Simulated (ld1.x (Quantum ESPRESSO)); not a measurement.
**Pseudopotential generation for Cd: TM, PBE**

Aim: build the potential from the settings below, then test how well it stands in for the atom: other configurations, scattering, ghost states and the plane-wave cutoff that it needs.

Method: ld1.x (Quantum ESPRESSO) 7.5, PBE, scalar-relativistic.

## Step 1: The atom and the settings

The settings as typed:

```
element                 : cadmium (Cd, Z = 48)
type                    : norm-conserving Troullier–Martins (Kleinman–Bylander form)
frozen core             : [Kr]
valence charge          : 12
reference configuration : 4d10 5s1.5 5p0.5
partial waves           : 5s (bound): rc 2.20 bohr; 5p (bound): rc 2.60 bohr; 4d (bound): rc 1.40 bohr
local potential         : all-electron potential smoothed inside 1.40 bohr (lloc = -1)
core correction         : a·sin(br)/r model core inside 0.80 bohr
```

An earlier all-electron run gives the scale for the radii.

All-electron outer shells of the reference configuration (PBE, scalar-relativistic, ld1.x):

```csv
shell,level (eV),outermost node (bohr),outermost maximum (bohr)
4s,-106.96,0.43,0.79
4p,-68.02,0.43,0.84
4d,-12.76,0.42,0.98
5s,-6.34,1.06,2.32
5p,-1.67,1.19,3.25
```

## Step 2: The generation run

Cd.in reads:

```
 &input
   title='Cd', zed=48., rel=1, dft='PBE', iswitch=3,
   config='[Kr] 4d10 5s1.5 5p0.5',
   nld=3, rlderiv=2.85, eminld=-3.0, emaxld=5.0, deld=0.02
 /
 &inputp
   pseudotype=2, tm=.true., lloc=-1, rcloc=1.40,
   nlcc=.true., rcore=0.80,
   file_pseudopw='Cd.UPF', file_wfcaegen='ae.wfc', file_wfcncgen='nc.wfc', file_beta='beta', file_chi='chi'
 /
3
5S  1  0   1.50   0.00  2.20  2.20  0.0
5P  2  1   0.50   0.00  2.60  2.60  0.0
4D  3  2  10.00   0.00  1.40  1.40  0.0
 &test
   configts(1)='4d10 5s1.5 5p0.5'
 /
```

On the command line:

```bash
$ ld1.x < Cd.in > Cd.out
```

Output in Cd.out (without the banner and most projector matrices):

```text
     Program LD1 v.7.5
     --------------------------- All-electron run ----------------------------

     Cd
     scalar relativistic calculation

     atomic number is 48.00
     dft =PBE   lsd =0 sic =0 latt =0  beta=0.20 tr2=1.0E-14
     Exchange-correlation= PBE
                           (   1   4   3   4   0   0   0)
     mesh =1239 r(mesh) =  99.86297 a.u. xmin = -7.00 dx = 0.01250
     1 Ry =  13.60569312 eV, c = 137.03599908

     n l     nl                  e(Ry)          e(Ha)          e(eV)
     1 0     1S 1( 2.00)     -1949.6847      -974.8424    -26526.8120
     2 0     2S 1( 2.00)      -289.5160      -144.7580     -3939.0661
     2 1     2P 1( 6.00)      -259.7825      -129.8913     -3534.5210
     3 0     3S 1( 2.00)       -54.0211       -27.0105      -734.9940
     3 1     3P 1( 6.00)       -44.2679       -22.1339      -602.2948
     4 0     4S 1( 2.00)        -7.8616        -3.9308      -106.9631
     4 1     4P 1( 6.00)        -4.9991        -2.4996       -68.0168
     3 2     3D 1(10.00)       -29.0069       -14.5035      -394.6596
     4 2     4D 1(10.00)        -0.9375        -0.4687       -12.7549
     5 0     5S 1( 1.50)        -0.4661        -0.2331        -6.3417
     5 1     5P 1( 0.50)        -0.1228        -0.0614        -1.6714

     final scf error:  8.7E-15 reached in  26 iterations

     Etot =  -11189.145746 Ry,   -5594.572873 Ha, -152236.083327 eV

     Ekin =   11643.306987 Ry,    5821.653493 Ha,  158415.261801 eV
     Encl =  -27050.374906 Ry,  -13525.187453 Ha, -368039.099835 eV
     Eh   =    4526.450258 Ry,    2263.225129 Ha,   61585.493147 eV
     Exc  =    -308.528085 Ry,    -154.264042 Ha,   -4197.738440 eV

     normalization and overlap integrals

     s(1S/1S) =  1.000000  <r> =   0.0304  <r2> =    0.0012  r(max) =   0.0196
     s(2S/2S) =  1.000000  <r> =   0.1317  <r2> =    0.0204  r(max) =   0.1112
     s(2P/2P) =  1.000000  <r> =   0.1149  <r2> =    0.0161  r(max) =   0.0888
     s(3S/3S) =  1.000000  <r> =   0.3583  <r2> =    0.1468  r(max) =   0.3259
     s(3P/3P) =  1.000000  <r> =   0.3571  <r2> =    0.1480  r(max) =   0.3178
     s(4S/4S) =  1.000000  <r> =   0.8792  <r2> =    0.8758  r(max) =   0.7916
     s(4P/4P) =  1.000000  <r> =   0.9602  <r2> =    1.0566  r(max) =   0.8427
     s(3D/3D) =  1.000000  <r> =   0.3347  <r2> =    0.1333  r(max) =   0.2668
     s(4D/4D) =  1.000000  <r> =   1.2844  <r2> =    2.0118  r(max) =   0.9790
     s(5S/5S) =  1.000000  <r> =   2.8513  <r2> =    9.4139  r(max) =   2.3194
     s(5P/5P) =  1.000000  <r> =   4.3928  <r2> =   23.2750  r(max) =   3.2505

     ------------------------ End of All-electron run ------------------------

     --------------------- Generating NC pseudopotential ---------------------

      Generating local potential from pseudized AE potential:
      Matching radius rcloc =   1.4000

      Local pseudo, rcloc= 1.389 Estimated cut-off energy=    13.11 Ry

      Computing core charge for nlcc:

       r > 0.80 : true rho core
       r < 0.80 : rho core = a sin(br)/r    a=  18.79  b=   2.70

      Integrated core pseudo-charge :  10.59

      Wfc   5S  rcut= 2.179  Using Troullier-Martins method

      Wfc   5P  rcut= 2.596  Using Troullier-Martins method

      Wfc   4D  rcut= 1.389  Using Troullier-Martins method

     ------------------- End of pseudopotential generation -------------------

     [... the all-electron block is printed once more ...]


     Computing logarithmic derivative in   2.85071
     Computing logarithmic derivative in   2.85071
     Computing the partial wave expansion
     R is outside the sphere for l=    0 j= 0.00
     R is outside the sphere for l=    1 j= 0.00
     R is outside the sphere for l=    2 j= 0.00

     ---------------------- Testing the pseudopotential ----------------------

     Cd
     scalar relativistic calculation

     atomic number is 48.00   valence charge is 12.00
     dft =PBE   lsd =0 sic =0 latt =0  beta=0.20 tr2=1.0E-14
     mesh =1239 r(mesh) =  99.86297 xmin = -7.00 dx = 0.01250

     n l     nl             e AE (Ry)        e PS (Ry)    De AE-PS (Ry)
     3 2     4D   1(10.00)       -0.93746       -0.93748        0.00001
     1 0     5S   1( 1.50)       -0.46611       -0.46611        0.00000
     2 1     5P   1( 0.50)       -0.12284       -0.12284       -0.00000

     eps = 5.1E-16  iter =  8

     Etot =  -11189.145746 Ry,   -5594.572873 Ha, -152236.083327 eV
     Etotps =  -113.074260 Ry,     -56.537130 Ha,   -1538.453682 eV

     Ekin =      78.170122 Ry,      39.085061 Ha,    1063.558696 eV
     Encl =    -232.785126 Ry,    -116.392563 Ha,   -3167.202982 eV
     Ehrt =      86.151650 Ry,      43.075825 Ha,    1172.152910 eV
     Ecxc =     -37.699045 Ry,     -18.849523 Ha,    -512.921641 eV
     (Ecc =     -18.911213 Ry,      -9.455606 Ha,    -257.300158 eV)
     Epseu=      -6.911861 Ry,      -3.455931 Ha,     -94.040664 eV

     ---------------------- End of pseudopotential test ----------------------
```

Run time: 1.2 s. Hardware: 1 thread of Neoverse-V2, shared host. This counts the later configuration tests of the new file too.

All-electron and pseudo partial waves u(r) = r·R(r), from the program's wave files:

```tsv
r (bohr)	4d AE	4d PS
0.130	-0.3481	0.0129
0.260	-0.4439	0.0932
0.390	-0.0875	0.2659
0.520	0.3422	0.4973
0.650	0.6676	0.7190
0.780	0.8580	0.8733
0.910	0.9370	0.9426
1.040	0.9408	0.9429
1.170	0.9003	0.9006
1.300	0.8367	0.8367
1.430	0.7633	0.7633
1.560	0.6881	0.6881
1.690	0.6155	0.6155
1.820	0.5476	0.5476
1.950	0.4855	0.4855
2.080	0.4294	0.4294
2.210	0.3791	0.3791
2.340	0.3344	0.3344
2.470	0.2947	0.2947
2.600	0.2596	0.2596
2.730	0.2286	0.2286
2.860	0.2013	0.2013
2.990	0.1772	0.1772
3.120	0.1559	0.1559
3.250	0.1372	0.1372
3.380	0.1208	0.1208
```

## Step 3: Testing the new file in other configurations

Cd.test.in reads:

```
 &input
   title='Cd', zed=48., rel=1, dft='PBE', iswitch=2,
   config='[Kr] 4d10 5s1.5 5p0.5'
 /
 &test
   file_pseudo='Cd.UPF', nconf=8,
   configts(1)='4d10 5s1.5 5p0.5',
   configts(2)='4d10 5s2 5p0',
   configts(3)='4d10 5s1 5p0',
   configts(4)='4d10 5s0 5p0',
   configts(5)='4d8 5s0 5p0',
   configts(6)='4d10 5s0 5p2',
   configts(7)='4d10 5s0 5p1',
   configts(8)='4d10 5s1 5p1'
 /
```

On the command line:

```bash
$ ld1.x < Cd.test.in > Cd.test.out
```

Cd.test.out, the pseudopotential blocks, each with the warnings that came before it:

```text
     ---------------------- Testing the pseudopotential ----------------------

     Cd
     scalar relativistic calculation

     atomic number is 48.00   valence charge is 12.00
     dft =PBE   lsd =0 sic =0 latt =0  beta=0.20 tr2=1.0E-14
     mesh =1239 r(mesh) =  99.86297 xmin = -7.00 dx = 0.01250

     n l     nl             e AE (Ry)        e PS (Ry)    De AE-PS (Ry)
     3 2     4D   1(10.00)       -0.93746       -0.93748        0.00001
     1 0     5S   1( 1.50)       -0.46611       -0.46611        0.00000
     2 1     5P   1( 0.50)       -0.12284       -0.12284       -0.00000

     eps = 1.9E-16  iter =  6

     Etot =  -11189.145746 Ry,   -5594.572873 Ha, -152236.083327 eV
     Etotps =  -113.074260 Ry,     -56.537130 Ha,   -1538.453681 eV

     Ekin =      78.170122 Ry,      39.085061 Ha,    1063.558692 eV
     Encl =    -232.785125 Ry,    -116.392563 Ha,   -3167.202977 eV
     Ehrt =      86.151650 Ry,      43.075825 Ha,    1172.152908 eV
     Ecxc =     -37.699045 Ry,     -18.849523 Ha,    -512.921640 eV
     (Ecc =     -18.911213 Ry,      -9.455606 Ha,    -257.300158 eV)
     Epseu=      -6.911861 Ry,      -3.455931 Ha,     -94.040663 eV

     ---------------------- End of pseudopotential test ----------------------

     ---------------------- Testing the pseudopotential ----------------------

     Cd
     [...]
     n l     nl             e AE (Ry)        e PS (Ry)    De AE-PS (Ry)
     3 2     4D   1(10.00)       -0.86235       -0.86287        0.00052
     1 0     5S   1( 2.00)       -0.41595       -0.41580       -0.00015
     2 1     5P   1( 0.00)       -0.08698       -0.08698       -0.00000

     eps = 5.5E-15  iter =  7

     Etot =  -11189.313619 Ry,   -5594.656809 Ha, -152238.367353 eV
     Etotps =  -113.242119 Ry,     -56.621060 Ha,   -1540.737522 eV
     dEtot_ae =      -0.167873 Ry
     dEtot_ps =      -0.167859 Ry,   Delta E=      -0.000014 Ry

     [...]
     ---------------------- End of pseudopotential test ----------------------

     ---------------------- Testing the pseudopotential ----------------------

     Cd
     [...]
     n l     nl             e AE (Ry)        e PS (Ry)    De AE-PS (Ry)
     3 2     4D   1(10.00)       -1.50745       -1.50496       -0.00250
     1 0     5S   1( 1.00)       -0.95974       -0.96052        0.00078
     2 1     5P   1( 0.00)       -0.54202       -0.54248        0.00046

     eps = 2.8E-16  iter =  7

     Etot =  -11188.632128 Ry,   -5594.316064 Ha, -152229.095197 eV
     Etotps =  -112.560312 Ry,     -56.280156 Ha,   -1531.461062 eV
     dEtot_ae =       0.513618 Ry
     dEtot_ps =       0.513948 Ry,   Delta E=      -0.000330 Ry

     [...]
     ---------------------- End of pseudopotential test ----------------------

     Warning: n=2, l=1 expected 0 nodes, found 1
     ---------------------- Testing the pseudopotential ----------------------

     Cd
     [...]
     n l     nl             e AE (Ry)        e PS (Ry)    De AE-PS (Ry)
     3 2     4D   1(10.00)       -2.23756       -2.23255       -0.00501  !
     1 0     5S   1( 0.00)       -1.56658       -1.57027        0.00369
     2 1     5P   1( 0.00)       -1.07267       -1.07267        0.00000

     eps = 1.3E-17  iter =  7

     Etot =  -11187.373385 Ry,   -5593.686692 Ha, -152211.969123 eV
     Etotps =  -111.299335 Ry,     -55.649667 Ha,   -1514.304594 eV
     dEtot_ae =       1.772361 Ry
     dEtot_ps =       1.774925 Ry,   Delta E=      -0.002564 Ry

     [...]
     ---------------------- End of pseudopotential test ----------------------

     Warning: n=1, l=0 expected 0 nodes, found 1
     ---------------------- Testing the pseudopotential ----------------------

     Cd
     [...]
     n l     nl             e AE (Ry)        e PS (Ry)    De AE-PS (Ry)
     3 2     4D   1( 8.00)       -4.59522       -4.63202        0.03680  !
     1 0     5S   1( 0.00)       -3.24650       -3.24650        0.00000
     2 1     5P   1( 0.00)       -2.56540       -2.56540        0.00000

     eps = 3.7E-17  iter =  7

     Etot =  -11180.606266 Ry,   -5590.303133 Ha, -152119.897787 eV
     Etotps =  -104.507428 Ry,     -52.253714 Ha,   -1421.895998 eV
     dEtot_ae =       8.539480 Ry
     dEtot_ps =       8.566832 Ry,   Delta E=      -0.027352 Ry

     [...]
     ---------------------- End of pseudopotential test ----------------------

     ---------------------- Testing the pseudopotential ----------------------

     Cd
     [...]
     n l     nl             e AE (Ry)        e PS (Ry)    De AE-PS (Ry)
     3 2     4D   1(10.00)       -1.12300       -1.12315        0.00015
     1 0     5S   1( 0.00)       -0.58278       -0.58366        0.00088
     2 1     5P   1( 2.00)       -0.20444       -0.20458        0.00014

     eps = 5.3E-15  iter =  9

     Etot =  -11188.602876 Ry,   -5594.301438 Ha, -152228.697212 eV
     Etotps =  -112.530817 Ry,     -56.265408 Ha,   -1531.059759 eV
     dEtot_ae =       0.542869 Ry
     dEtot_ps =       0.543443 Ry,   Delta E=      -0.000574 Ry

     [...]
     ---------------------- End of pseudopotential test ----------------------

     BEWARE! Errors in PS-KS equations
     ---------------------- Testing the pseudopotential ----------------------

     Cd
     [...]
     n l     nl             e AE (Ry)        e PS (Ry)    De AE-PS (Ry)
     3 2     4D   1(10.00)       -1.62258       -2.23255        0.60997  !
     1 0     5S   1( 0.00)       -1.03381       -1.34395        0.31014  !
     2 1     5P   1( 1.00)       -0.60173       -0.60173        0.00000

     eps = 2.4E-15  iter = 14

     Etot =  -11188.207411 Ry,   -5594.103706 Ha, -152223.316637 eV
     Etotps =  -111.901061 Ry,     -55.950530 Ha,   -1522.491494 eV
     dEtot_ae =       0.938334 Ry
     dEtot_ps =       1.173199 Ry,   Delta E=      -0.234865 Ry

     [...]
     ---------------------- End of pseudopotential test ----------------------

     ---------------------- Testing the pseudopotential ----------------------

     Cd
     [...]
     n l     nl             e AE (Ry)        e PS (Ry)    De AE-PS (Ry)
     3 2     4D   1(10.00)       -1.00419       -1.00397       -0.00022
     1 0     5S   1( 1.00)       -0.50918       -0.50940        0.00022
     2 1     5P   1( 1.00)       -0.15257       -0.15259        0.00002

     eps = 5.1E-15  iter =  9

     Etot =  -11188.970706 Ry,   -5594.485353 Ha, -152233.701793 eV
     Etotps =  -112.899144 Ry,     -56.449572 Ha,   -1536.071112 eV
     dEtot_ae =       0.175039 Ry
     dEtot_ps =       0.175116 Ry,   Delta E=      -0.000076 Ry

     [...]
     ---------------------- End of pseudopotential test ----------------------
```

1 test gave no usable energy difference (4d10 5s0 5p1).

Energies count from the reference configuration 4d10 5s1.5 5p0.5; the error is all-electron less pseudo. A star marks tests that logged a warning.

```csv
valence configuration,charge,ΔE all-electron (eV),error AE − PS (meV)
4d10 5s2 5p0,0,-2.284,-0.2
4d10 5s1 5p0,+1,6.988,-4.5
4d10 5s0 5p0 *,+2,24.114,-35
4d8 5s0 5p0 *,+4,116.186,-372
4d10 5s0 5p2,0,7.386,-7.8
4d10 5s1 5p1,0,2.382,-1.0
```

## Step 4: Scattering by logarithmic derivatives

Taken from the files of the generation run. The phase is arctan(r·u′/u) with u = r·R, unwrapped, with energies in Ry. A pole is an energy at which the radial function vanishes at the test radius. The pseudo phase is shifted by a multiple of π to meet the all-electron one at the reference energy. Levels narrower than the energy grid can be missing from the poles. The last column is the largest difference on the grid between −1 and +1 Ry.

```tsv
channel	radius (bohr)	reference (Ry)	poles AE	poles PS	window around the reference with phases within 0.05 rad (Ry)	largest difference near zero (rad)
s	2.85	-0.47	0.82	0.78	below 2.2	0.007
p	2.85	-0.12	1.90	-1.71, 1.89	-1.6 to 3.8	0.002
d	2.85	-0.94	-0.84, 3.92	-0.84, 3.93	the whole range	0.001
```

Phases (rad) along the scan:

```tsv
E (Ry)	s AE	s PS	p AE	p PS
-3.00	1.329	1.329	1.351	4.489
-2.52	1.295	1.294	1.327	4.463
-2.04	1.240	1.239	1.292	4.423
-1.56	1.139	1.137	1.241	1.260
-1.08	0.877	0.875	1.151	1.155
-0.60	-0.192	-0.193	0.954	0.956
-0.12	-1.210	-1.212	0.324	0.324
0.36	-1.465	-1.469	-0.877	-0.875
0.84	-1.574	-1.581	-1.314	-1.313
1.32	-1.645	-1.658	-1.472	-1.472
1.80	-1.707	-1.733	-1.557	-1.559
2.28	-1.778	-1.838	-1.617	-1.621
2.76	-1.880	-2.071	-1.670	-1.678
3.24	-2.082	-3.086	-1.727	-1.744
3.72	-2.669	-4.263	-1.803	-1.844
4.20	-3.824	-4.526	-1.933	-2.060
4.68	-4.302	-4.632	-2.248	-2.851
```

## Step 5: Cutoff and ghost test in a Bessel basis

This step uses the generator's waves and projectors in a separate script. Basis: spherical Bessel functions vanishing at 20 bohr, q² up to the cutoff; potential fixed at the reference.

All-electron valence levels (Ry): 5s -0.4661, 5p -0.1228, 4d -0.9375. The lowest levels of each channel (Ry) by cutoff; the last column sums, over occupied levels, occupation times the distance from the level at 400 Ry. A positive value at high cutoff is not a bound level.

```tsv
cutoff (Ry)	s #1	s #2	p #1	p #2	d #1	f #1	Σ f·Δε (mRy)
8	-1.9109	-0.4607	-0.1221	0.0271	0.0312	0.0936	9694.6
12	-4.6716	-0.4615	-0.1228	0.0271	0.0004	0.0936	9385.9
21	-7.8679	-0.4656	-0.2611	-0.1227	-0.3211	0.0936	6164.3
30	-8.7291	-0.4660	-1.2196	-0.1228	-0.5973	0.0936	3402.0
40	-9.0532	-0.4661	-1.5471	-0.1228	-0.8184	0.0936	1191.2
55	-9.1366	-0.4661	-1.6919	-0.1228	-0.9172	0.0936	202.7
70	-9.1499	-0.4661	-1.7160	-0.1228	-0.9351	0.0936	23.4
80	-9.1514	-0.4661	-1.7192	-0.1228	-0.9369	0.0936	6.0
90	-9.1520	-0.4661	-1.7200	-0.1228	-0.9373	0.0936	1.5
120	-9.1521	-0.4661	-1.7204	-0.1228	-0.9374	0.0936	0.9
160	-9.1521	-0.4661	-1.7204	-0.1228	-0.9375	0.0936	0.1
400	-9.1521	-0.4661	-1.7204	-0.1228	-0.9375	0.0936	0.0
```

The sum stays within 10 mRy from 80 Ry and within 1 mRy from 120 Ry. The sum leaves out empty levels, which can need more. Ghost test: ghost states, bound below the all-electron valence or empty levels of the same l: s at -124.5 eV, p at -23.4 eV.

## Step 6: Outcome

| quantity | value |
| --- | --- |
| cutoffs for 10 and 1 mRy, occupied levels | 80 Ry and 120 Ry |
| bound ghosts | s at -124.52 eV, p at -23.41 eV |
| largest test error (AE − PS) | -372 meV, for 4d8 5s0 5p0 (one of 3 tests with a warning) (1 test unsolved) |
| largest phase difference near zero energy, channels read | 0.007 rad |

What this shows: It has a bound ghost (s, p), a state that the atom doesn't have, and that rules the file out. The worst unpolarised test, 4d8 5s0 5p0, is off by 372 meV on 116.2 eV; by total energies transferability rates as poor. That test lies far up in energy; among those under 40 eV, nearer to bonding, the largest error is 35 meV. Of the tests 1 gave no usable energy difference, which is a warning in itself. It counts as hard, with 80 Ry needed at the looser tolerance. The slowest occupied level is 4d: taken alone it needs 80 Ry to come within 1 mRy, against 21 Ry for 5s. Near zero energy the phases of the channels with partial waves agree within 0.007 rad. The pseudo curves have a pole with no partner nearby in the atom's: p at -1.71 Ry.
